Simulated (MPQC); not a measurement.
# SnClF (SMILES [F][Sn][Cl]): B3LYP/STO-3G

Aim: the energy difference between two shapes of SnClF at B3LYP/STO-3G, from 2 runs. 

The results are computed with MPQC 2.3.1.

2 further runs of the same task are left out: 1 that didn't finish, 1 set aside as unsound or not needed.

**1. The molecule**

SnClF: 3 atoms, total charge 0, spin state singlet. As SMILES, `[F][Sn][Cl]`. The coordinates come from a PBE0-D4/def2-TZVP relaxation.

Bond lengths: F1–Sn2 1.935 Å, Sn2–Cl3 2.360 Å. Angles: F1–Sn2–Cl3 96.9°.

**2. The energy at B3LYP/STO-3G**

Contents of job.in:

```
% ClFSn
molecule<Molecule>: (
  symmetry = c1
  unit = bohr
  { atoms geometry } = {
    F  [ -2.62596342 0.42159790 -1.40671213 ]
    Sn [ 0.31048200 1.69716303 0.36037077 ]
    Cl [ 2.29469443 -2.24121518 1.02139697 ]
  }
)
basis<GaussianBasisSet>: (
  name = "STO-3G"
  molecule = $:molecule
  basisdir = "."
  puream = yes
)
mpqc: (
  checkpoint = no
  savestate = no
  restart = no
  do_energy = yes
  do_gradient = no
  optimize = no
  mole<CLKS>: (
    molecule = $:molecule
    basis = $:basis
    total_charge = 0
    memory = 1000000000
    print_evals = yes
    maxiter = 60
    functional<StdDenFunctional>: ( name = "B3LYP" )
    integrator<RadialAngularIntegrator>: ( grid = ultrafine )
  )
)
```

The basis set STO-3G is read from a file made from the Basis Set Exchange's data (not shown).

Run with:

```
$ mpqc job.in > job.out
```

Standard output:

```text
MPQC: Massively Parallel Quantum Chemistry
                                   Version 2.3.1

  Using IntegralV3 by default for molecular integrals evaluation

  CLSCF::init: total charge = 0

  docc = [ 38 ]
  nbasis = 41

  Molecular formula ClFSn

  MPQC options:
    matrixkit     = <ReplSCMatrixKit>
    restart       = no
    checkpoint    = no
    savestate     = no
    do_energy     = yes
    do_gradient   = no
    optimize      = no
    write_pdb     = no
    print_mole    = yes
    print_timings = yes

  SCF::compute: energy accuracy = 1.0000000e-06

  nuclear repulsion energy =  338.7584050196

  integral intermediate storage = 264174 bytes
  integral cache = 999722050 bytes
  Starting from core Hamiltonian guess

  Using symmetric orthogonalization.
  n(basis):            41
  Maximum orthogonalization residual = 1.73844
  Minimum orthogonalization residual = 0.339727
  Beginning iterations.  Basis is STO-3G.
  WARNING: BeckeIntegrationWeight usually uses the atomic maximum
           probability radius, however this is not available for
           one of the atoms in your system. The Bragg radius will
           be used instead.
  Integrated electron density error = 0.000231934806
  iter     1 energy = -6514.5611630361 delta = 5.09072e-01
  Integrated electron density error = 0.000484356076
  iter     2 energy = -6518.5222797148 delta = 1.68511e-01
  Integrated electron density error = 0.000161172709
  iter     3 energy = -6517.3613591978 delta = 1.44112e-01
  Integrated electron density error = 0.003360704617
  iter     4 energy = -6518.1362409745 delta = 3.15348e-02
  Integrated electron density error = 0.003582833791
  iter     5 energy = -6518.1288652048 delta = 1.45829e-02
  Integrated electron density error = 0.000154666664
  iter     6 energy = -6518.1376866257 delta = 1.66450e-03
  Integrated electron density error = 0.000154924427
  iter     7 energy = -6518.0059259181 delta = 6.72298e-03
  Integrated electron density error = 0.000156206129
  iter     8 energy = -6518.7789296993 delta = 1.05384e-01
  Integrated electron density error = 0.000132597317
  iter     9 energy = -6518.9156905978 delta = 5.41832e-02
  Integrated electron density error = 0.000142305107
  iter    10 energy = -6518.9419489630 delta = 1.11401e-02
  Integrated electron density error = 0.000140164526
  iter    11 energy = -6518.9448274690 delta = 5.81641e-03
  Integrated electron density error = 0.000141502755
  iter    12 energy = -6518.9451441518 delta = 1.30218e-03
  Integrated electron density error = -0.000015073278
  iter    13 energy = -6518.9450642856 delta = 8.65469e-05
  Integrated electron density error = -0.000015073823
  iter    14 energy = -6518.9450642235 delta = 2.09463e-05
  Integrated electron density error = -0.000015074280
  iter    15 energy = -6518.9450642471 delta = 1.41014e-05
  Integrated electron density error = 0.000001624084
  iter    16 energy = -6518.9450653969 delta = 1.57965e-06

  A
        1 -1019.34456    2.00000
        2 -149.12909    2.00000
        3 -141.81007    2.00000
        4 -141.80975    2.00000
        5 -141.80931    2.00000
        6 -100.34093    2.00000
        7  -27.55951    2.00000
        8  -24.88519    2.00000
        9  -24.88391    2.00000
       10  -24.88230    2.00000
       11  -24.31917    2.00000
       12  -16.97759    2.00000
       13  -16.97739    2.00000
       14  -16.97629    2.00000
       15  -16.97525    2.00000
       16  -16.97502    2.00000
       17   -9.15377    2.00000
       18   -6.92873    2.00000
       19   -6.92049    2.00000
       20   -6.91891    2.00000
       21   -4.06250    2.00000
       22   -2.95622    2.00000
       23   -2.95174    2.00000
       24   -2.94558    2.00000
       25   -1.04187    2.00000
       26   -0.70548    2.00000
       27   -0.54596    2.00000
       28   -0.54492    2.00000
       29   -0.54059    2.00000
       30   -0.53841    2.00000
       31   -0.53709    2.00000
       32   -0.34759    2.00000
       33   -0.26742    2.00000
       34   -0.23636    2.00000
       35   -0.22682    2.00000
       36   -0.20735    2.00000
       37   -0.20367    2.00000
       38   -0.14669    2.00000
       39    0.01043    0.00000
       40    0.14890    0.00000
       41    0.18833    0.00000

  HOMO is    38   A =  -0.146689
  LUMO is    39   A =   0.010425

  total scf energy = -6518.9450653969
Value of the MolecularEnergy: -6518.9450653969

  Closed Shell Kohn-Sham (CLKS) Parameters:
    Function Parameters:
      value_accuracy    = 4.452789e-07 (1.000000e-06) (computed)
      gradient_accuracy = 0.000000e+00 (1.000000e-06)
      hessian_accuracy  = 0.000000e+00 (1.000000e-04)

    Molecule:
      Molecular formula: ClFSn
      molecule<Molecule>: (
        symmetry = c1
        unit = "bohr"
        {  n atoms                        geometry                     }={
           1     F [   -2.6259634200     0.4215979000    -1.4067121300]
           2    Sn [    0.3104820000     1.6971630300     0.3603707700]
           3    Cl [    2.2946944300    -2.2412151800     1.0213969700]
        }
      )
      Atomic Masses:
         18.99840  118.69000   34.96885

    Electronic basis:
      GaussianBasisSet:
        nbasis = 41
        nshell = 19
        nprim  = 57
        name = "STO-3G"
    SCF Parameters:
      maxiter = 60
      density_reset_frequency = 10
      level_shift = 0.000000

    CLSCF Parameters:
      charge = 0
      ndocc = 38
      docc = [ 38 ]

    Functional:
      Standard Density Functional: B3LYP
      Sum of Functionals:
        +0.2000000000000000 Hartree-Fock Exchange
        +0.8000000000000000
          Object of type SlaterXFunctional
        +0.7200000000000000
          Object of type Becke88XFunctional
        +0.1900000000000000
          Object of type VWN1LCFunctional
        +0.8100000000000001
          Object of type LYPCFunctional
    Integrator:
      RadialAngularIntegrator:
        Pruned ultrafine grid employed
                        CPU Wall
mpqc:                  4.66 4.66
  calc:                4.65 4.66
    vector:            4.65 4.66
      density:         0.00 0.00
      evals:           0.00 0.00
      extrap:          0.00 0.00
      fock:            4.62 4.62
        accum:         0.00 0.00
        init pmax:     0.00 0.00
        integrate:     4.18 4.19
        local data:    0.00 0.00
        setup:         0.00 0.00
        sum:           0.00 0.00
        symm:          0.00 0.00
  input:               0.01 0.01
```

Wall time 5.1 s (1 thread of Intel Xeon 6975P-C (Granite Rapids), shared host).

**3. The distorted shape, same level**

job.in, as its differences from that of step 2:

```diff
@@ -5,5 +5,5 @@
   { atoms geometry } = {
-    F  [ -2.62596342 0.42159790 -1.40671213 ]
-    Sn [ 0.31048200 1.69716303 0.36037077 ]
-    Cl [ 2.29469443 -2.24121518 1.02139697 ]
+    F  [ -2.30905257 0.65792516 -1.28687892 ]
+    Sn [ 0.19909021 1.80662542 0.39227313 ]
+    Cl [ 2.15889871 -2.45454070 1.16018413 ]
   }
```

The basis set STO-3G is read from a file made from the Basis Set Exchange's data (not shown).

Run with:

```
$ mpqc job.in > job.out
```

Standard output:

```text
MPQC: Massively Parallel Quantum Chemistry
                                   Version 2.3.1

  Using IntegralV3 by default for molecular integrals evaluation

  CLSCF::init: total charge = 0

  docc = [ 38 ]
  nbasis = 41

  Molecular formula ClFSn

  MPQC options:
    matrixkit     = <ReplSCMatrixKit>
    restart       = no
    checkpoint    = no
    savestate     = no
    do_energy     = yes
    do_gradient   = no
    optimize      = no
    write_pdb     = no
    print_mole    = yes
    print_timings = yes

  SCF::compute: energy accuracy = 1.0000000e-06

  nuclear repulsion energy =  343.8144643872

  integral intermediate storage = 264174 bytes
  integral cache = 999722050 bytes
  Starting from core Hamiltonian guess

  Using symmetric orthogonalization.
  n(basis):            41
  Maximum orthogonalization residual = 1.75219
  Minimum orthogonalization residual = 0.338731
  Beginning iterations.  Basis is STO-3G.
  WARNING: BeckeIntegrationWeight usually uses the atomic maximum
           probability radius, however this is not available for
           one of the atoms in your system. The Bragg radius will
           be used instead.
  Integrated electron density error = -0.002921064424
  iter     1 energy = -6514.5854063077 delta = 5.09446e-01
  Integrated electron density error = -0.002163682757
  iter     2 energy = -6518.5521838359 delta = 1.62514e-01
  Integrated electron density error = -0.003722666766
  iter     3 energy = -6516.9183568197 delta = 1.45167e-01
  Integrated electron density error = 0.001642207233
  iter     4 energy = -6517.2025804454 delta = 1.02218e-02
  Integrated electron density error = 0.001643828706
  iter     5 energy = -6517.5257804668 delta = 1.21248e-02
  Integrated electron density error = 0.001641200855
  iter     6 energy = -6517.3888688285 delta = 5.17511e-03
  Integrated electron density error = 0.001410321859
  iter     7 energy = -6518.8614611667 delta = 9.18848e-02
  Integrated electron density error = 0.001644759356
  iter     8 energy = -6518.8448845828 delta = 4.28945e-02
  Integrated electron density error = 0.001522747704
  iter     9 energy = -6518.9260558035 delta = 2.63809e-02
  Integrated electron density error = 0.001555573823
  iter    10 energy = -6518.9282888697 delta = 5.14700e-03
  Integrated electron density error = 0.001548470695
  iter    11 energy = -6518.9285577144 delta = 1.50784e-03
  Integrated electron density error = -0.000000897923
  iter    12 energy = -6518.9284096982 delta = 6.03220e-05
  Integrated electron density error = -0.000000897018
  iter    13 energy = -6518.9284098296 delta = 1.09575e-05
  Integrated electron density error = -0.000000894495
  iter    14 energy = -6518.9284099736 delta = 3.42387e-05
  Integrated electron density error = -0.000000366066
  iter    15 energy = -6518.9283961692 delta = 5.16292e-06
  Integrated electron density error = -0.000000366070
  iter    16 energy = -6518.9283961700 delta = 2.47565e-06

  A
        1 -1019.37262    2.00000
        2 -149.15733    2.00000
        3 -141.83833    2.00000
        4 -141.83815    2.00000
        5 -141.83769    2.00000
        6 -100.29996    2.00000
        7  -27.58562    2.00000
        8  -24.91123    2.00000
        9  -24.91017    2.00000
       10  -24.90864    2.00000
       11  -24.36899    2.00000
       12  -17.00395    2.00000
       13  -17.00374    2.00000
       14  -17.00264    2.00000
       15  -17.00187    2.00000
       16  -17.00150    2.00000
       17   -9.11526    2.00000
       18   -6.89008    2.00000
       19   -6.88208    2.00000
       20   -6.88076    2.00000
       21   -4.08276    2.00000
       22   -2.97547    2.00000
       23   -2.97275    2.00000
       24   -2.96639    2.00000
       25   -1.12319    2.00000
       26   -0.66670    2.00000
       27   -0.57639    2.00000
       28   -0.56719    2.00000
       29   -0.56193    2.00000
       30   -0.56117    2.00000
       31   -0.55805    2.00000
       32   -0.34922    2.00000
       33   -0.29104    2.00000
       34   -0.28798    2.00000
       35   -0.24451    2.00000
       36   -0.18729    2.00000
       37   -0.18525    2.00000
       38   -0.15105    2.00000
       39    0.01456    0.00000
       40    0.12783    0.00000
       41    0.22152    0.00000

  HOMO is    38   A =  -0.151051
  LUMO is    39   A =   0.014561

  total scf energy = -6518.9283961700
Value of the MolecularEnergy: -6518.9283961700

  Closed Shell Kohn-Sham (CLKS) Parameters:
    Function Parameters:
      value_accuracy    = 3.922025e-07 (1.000000e-06) (computed)
      gradient_accuracy = 0.000000e+00 (1.000000e-06)
      hessian_accuracy  = 0.000000e+00 (1.000000e-04)

    Molecule:
      Molecular formula: ClFSn
      molecule<Molecule>: (
        symmetry = c1
        unit = "bohr"
        {  n atoms                        geometry                     }={
           1     F [   -2.3090525700     0.6579251600    -1.2868789200]
           2    Sn [    0.1990902100     1.8066254200     0.3922731300]
           3    Cl [    2.1588987100    -2.4545407000     1.1601841300]
        }
      )
      Atomic Masses:
         18.99840  118.69000   34.96885

    Electronic basis:
      GaussianBasisSet:
        nbasis = 41
        nshell = 19
        nprim  = 57
        name = "STO-3G"
    SCF Parameters:
      maxiter = 60
      density_reset_frequency = 10
      level_shift = 0.000000

    CLSCF Parameters:
      charge = 0
      ndocc = 38
      docc = [ 38 ]

    Functional:
      Standard Density Functional: B3LYP
      Sum of Functionals:
        +0.2000000000000000 Hartree-Fock Exchange
        +0.8000000000000000
          Object of type SlaterXFunctional
        +0.7200000000000000
          Object of type Becke88XFunctional
        +0.1900000000000000
          Object of type VWN1LCFunctional
        +0.8100000000000001
          Object of type LYPCFunctional
    Integrator:
      RadialAngularIntegrator:
        Pruned ultrafine grid employed
                        CPU Wall
mpqc:                  5.03 5.03
  calc:                5.02 5.02
    vector:            5.02 5.02
      density:         0.00 0.00
      evals:           0.00 0.00
      extrap:          0.01 0.01
      fock:            4.98 4.98
        accum:         0.00 0.00
        init pmax:     0.00 0.00
        integrate:     4.50 4.50
        local data:    0.00 0.00
        setup:         0.00 0.00
        sum:           0.00 0.00
        symm:          0.00 0.00
  input:               0.01 0.01
```

Run time: 5.4 s. Hardware: 1 thread of Intel Xeon 6975P-C (Granite Rapids), shared host.

**4. What came out**

Level: B3LYP/STO-3G.

| quantity | value |
| --- | --- |
| first shape: total energy | -6518.94507 Eh |
| first shape: HOMO energy | -3.99 eV |
| first shape: LUMO energy | 0.28 eV |
| first shape: HOMO–LUMO gap | 4.28 eV |
| distorted shape: total energy | -6518.92840 Eh |
| distorted shape: HOMO energy | -4.11 eV |
| distorted shape: LUMO energy | 0.40 eV |
| distorted shape: HOMO–LUMO gap | 4.51 eV |
| energy change with the atoms displaced | 0.454 eV |

**Reading.** With the atoms displaced the energy rises by 0.45 eV (43.8 kJ/mol). The first shape isn't relaxed at this level, so the change isn't measured from a minimum. The minimal basis adds a large error of its own. Relativity is left out (first shape) although the molecule holds a heavy atom. Relativity is left out (distorted shape) although the molecule holds a heavy atom.
